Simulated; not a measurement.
# Nd3Au: from a guess to a relaxed structure, part 2 of 2

Aim: relax a trial structure of Nd3Au and see where it ends.

DFT PBE, scalar-relativistic, plane waves, PAW; 4f electrons in the core of a trivalent norm-conserving potential.

## (4) Full relaxation

The end of the coarse run is made exact in the group found at a tolerance of 0.06 Å and reduced to its primitive cell.

The input, input.yaml:

```yaml
crystal:
  lattice:
    - [-3.1662838974, 3.1662838974, 3.1662838974]
    - [3.1662838974, -3.1662838974, 3.1662838974]
    - [3.1662838974, 3.1662838974, -3.1662838974]
  atoms:
    - { symbol: Nd, position: [0.0, 0.5, 0.5] }
    - { symbol: Nd, position: [0.5, 0.0, 0.5] }
    - { symbol: Nd, position: [0.5, 0.5, 0.0] }
    - { symbol: Au, position: [0.0, 0.0, 0.0] }
basis:
  ecutwfc: 660
kpoints:
  mp_grid: { grid: [10, 10, 10] }
hamiltonian:
  xc: pbe
  pseudopotentials:
    kind: paw
    paw: { Nd: "pseudopotentials/pbe/nc/lanthanide_3plus/Nd.nc.paw" }
scf:
  occupations: { method: gaussian, width: 0.1 }
output:
  forces: true
  stress: true
  eigenvalues: true
relax:
  adjacent_minimum: "off"
  f_tol: 0.01
  max_steps: 80
  cell: { stress_tol: 0.05 }
```

Launch:

```
$ dft run input.yaml --threads 1 --pin off --max-ram 2560MiB --backend cpu --events-out ev --progress --plain --runs-dir out
```

The program printed (excerpt; [...] marks lines left out):

```text
Warning: RAYON_NUM_THREADS=1 ignored (pool sized by the plan → 1); use --threads N
Nd: read from a norm-conserving record beside PAW files; such a site has no one-centre terms, and under a hybrid no exact exchange with its core (scaled_semilocal), whatever hamiltonian.pseudopotentials.frozen_core_exchange says
[...]
Pseudopotentials: kind: paw
Pseudopotential: Nd, nc, valence charge 11, recommended cutoff 653.07327 eV (normal), <dir>
Pseudopotential: Au, paw, valence charge 19, recommended cutoff 420 eV (normal), Au.paw
Functional definition: PBE
[...]
Crystal: 4 atoms, lattice volume = 126.972 Å³
Basis set: ecut = 660 eV, 4897 PW (Γ), exchange–correlation on 96×96×96 points (8 copies of the dense FFT grid, shifted against one another)
Bands: 32, of which v1, the nominal top of the filled ones, is band 26 counted from 1 (25 counted from 0)
Symmetry: 48 space group operations
[...]
--- Stress (GPa, compression-positive) ---
       -0.002085      -0.000000      -0.000000
       -0.000000      -0.002085       0.000000
        0.000000      -0.000000      -0.002085
  P = ⅓ Tr σ = -0.0021 GPa (-0.021 kbar)
--- Band table (eV; the first three rows and the last of 47) ---
[...]
--- Relaxed structure (3 steps of the walk, 3 accepted, 1 SCFs on fresh bases) ---
  F+E_penalty+E_count = -16268.84568255 eV   max|allowed force component| = 1.165e-29 eV/Å   (the final SCF, on the basis selected at the relaxed cell)
  cell:  # Å, volume = 125.4419 Å³
    - [-3.1535101168301884, 3.1535101168301884, 3.1535101168301884]
    - [3.1535101168301884, -3.1535101168301884, 3.1535101168301884]
    - [3.1535101168301884, 3.1535101168301884, -3.1535101168301884]
  atoms:
    - { symbol: Nd, position: [-1.9949083333497534e-35, 0.5, 0.5] }
    - { symbol: Nd, position: [0.5, -1.411106998402518e-35, 0.5] }
    - { symbol: Nd, position: [0.5, 0.5, -2.510475091824279e-35] }
    - { symbol: Au, position: [-9.900096499623938e-39, 1.0197099357338291e-36, 5.148050160062104e-37] }
```

Wall time 90 s (1 thread of Intel Xeon at 2.70GHz, shared host); peak memory 0.63 GiB.

Relaxation path:

```
step  energy from step 1 (eV/cell)  largest force component (eV/Å)  pressure (GPa)  volume (Å³)
   1                        0.0000                          0.0000           -0.49       126.97
   2                       -0.0022                          0.0000            0.14       125.01
   3                       -0.0024                          0.0000            0.00       125.44
   4                       -0.0024                          0.0000            0.00       125.44
```

Step 1 is the start. Step 4 repeats the geometry before it on a plane-wave basis chosen anew for that cell, so its energy need not be comparable with the rows above.

Lengths and angles in the start's conventional setting:

|  | before | after | change |
| --- | --- | --- | --- |
| a (Å) | 6.333 | 6.307 | -0.4 % |
| b (Å) | 6.333 | 6.307 | -0.4 % |
| c (Å) | 6.333 | 6.307 | -0.4 % |
| volume (Å³/atom) | 31.74 | 31.36 | -1.2 % |
| shortest distance (Å) | 3.166 | 3.154 | -0.4 % |
| space group (0.01 Å) | Im-3m | Im-3m | same |

The run keeps the 48 symmetry operations of the start, so it could not have lowered the symmetry.

## (5) Variant: ecutrho_ratio 6, dispersion d3bjatm, ecutwfc left out

The input, input.yaml:

```yaml
crystal:
  lattice:
    - [-3.1535101168, 3.1535101168, 3.1535101168]
    - [3.1535101168, -3.1535101168, 3.1535101168]
    - [3.1535101168, 3.1535101168, -3.1535101168]
  atoms:
    - { symbol: Nd, position: [0.0, 0.5, 0.5] }
    - { symbol: Nd, position: [0.5, 0.0, 0.5] }
    - { symbol: Nd, position: [0.5, 0.5, 0.0] }
    - { symbol: Au, position: [0.0, 0.0, 0.0] }
basis:
  ecutrho_ratio: 6
kpoints:
  mp_grid: { grid: [10, 10, 10] }
hamiltonian:
  xc: pbe
  pseudopotentials:
    kind: paw
    paw: { Nd: "pseudopotentials/pbe/nc/lanthanide_3plus/Nd.nc.paw" }
  dispersion: d3bjatm
scf:
  occupations: { method: gaussian, width: 0.1 }
output:
  forces: true
  eigenvalues: true
  stress: true
```

Launch:

```
$ dft run input.yaml --threads 1 --pin off --max-ram 2560MiB --backend cpu --events-out ev --progress --plain --runs-dir out
```

The program printed (excerpt; [...] marks lines left out):

```text
Warning: RAYON_NUM_THREADS=1 ignored (pool sized by the plan → 1); use --threads N
Nd: read from a norm-conserving record beside PAW files; such a site has no one-centre terms, and under a hybrid no exact exchange with its core (scaled_semilocal), whatever hamiltonian.pseudopotentials.frozen_core_exchange says
[...]
Pseudopotentials: kind: paw
Pseudopotential: Nd, nc, valence charge 11, recommended cutoff 653.07327 eV (normal), <dir>
Pseudopotential: Au, paw, valence charge 19, recommended cutoff 420 eV (normal), Au.paw
Functional definition: PBE
[...]
Crystal: 4 atoms, lattice volume = 125.442 Å³
Basis set: ecut = 653.07327 eV, 4753 PW (Γ), exchange–correlation on 120×120×120 points (8 copies of the dense FFT grid, shifted against one another)
Bands: 32, of which v1, the nominal top of the filled ones, is band 26 counted from 1 (25 counted from 0)
Symmetry: 48 space group operations
[...]
k-points: 47 of 1000
[...]
SCF iter   1: F=—  HF=-16315.840894 eV  |F-HF|=—  |Δ(HF+E_count)|=         —  Δρ=3.93e-1  dr2=5.47e2  ethr=3.10e-3  ⟨swp⟩=5.1  Hψ=5333  notcnv=0
[...]
SCF iter  10: F=-16270.372284 eV  HF=-16270.372284 eV  |F-HF|=6.38e-8  |Δ(HF+E_count)|=   1.82e-6  Δρ=5.94e-6  dr2=9.29e-8  ethr=1.92e-10  ⟨swp⟩=10.5  Hψ=9719  notcnv=0
[...]
SCF converged after 10 iterations
Free energy (F): -16270.372284 eV
[...]
E sigma→0 (E₀):  -16270.360742 eV
Entropy (-TS):   -0.023085 eV (-5.771 meV/atom)
Fermi energy:    11.364131 eV
[...]
--- Forces (eV/Å), atoms counted from 1 ---
  atom   1  Nd     0.00000000    -0.00000000     0.00000000
  atom   2  Nd     0.00000000     0.00000000     0.00000000
  atom   3  Nd     0.00000000    -0.00000000    -0.00000000
  atom   4  Au    -0.00000000     0.00000000     0.00000000
[...]
--- Stress (GPa, compression-positive) ---
       -1.792962       0.000000       0.000000
        0.000000      -1.792962       0.000000
        0.000000      -0.000000      -1.792962
  P = ⅓ Tr σ = -1.7930 GPa (-17.930 kbar)
--- Band table (eV; the first three rows and the last of 47) ---
[...]
```

It took 31 s on 1 thread of Intel Xeon at 2.70GHz, shared host; peak memory 0.67 GiB.

```tsv
run	ending	energy change	pressure (GPa)	gap (eV)	force (eV/Å)	cycles	time
step 4	converged	0	0.0	0.00	0.00	-	90 s
variant	converged	-381.7 meV/atom (dispersion and other settings together)	-1.8	0.00	0.00	10	31 s
```

Changing the numerical grids, dispersion term and cutoff moves the energy by -381.7 meV/atom, and the pressure goes from 0.0 to -1.8 GPa.

## (6) What came out

What follows sums up all 2 parts. Changes of volume or cell count from the first structure of part 1.

```
                              quantity                                                                      value
symmetry at the end (tolerance 0.05 Å)                                                space group Im-3m (No. 229)
                     conventional cell  a = 6.307 Å, b = 6.307 Å, c = 6.307 Å, α = 90.00°, β = 90.00°, γ = 90.00°
                                volume                                                              31.36 Å³/atom
              energy over the elements                                                              +0.12 eV/atom
                       gap on the mesh                                                               none (metal)
```

The space group Im-3m (No. 229) is kept, and the volume per atom grows by 15.1 % from the first guess. With a positive formation energy it can't be a ground state. No finished test with a distortion of lower symmetry is shown, so the end may be a saddle point. Spin-orbit coupling is left out for Au, Nd. The lanthanide's 4f electrons sit in the core of its potential, so it is trivalent by construction and shows no f bands or moments.

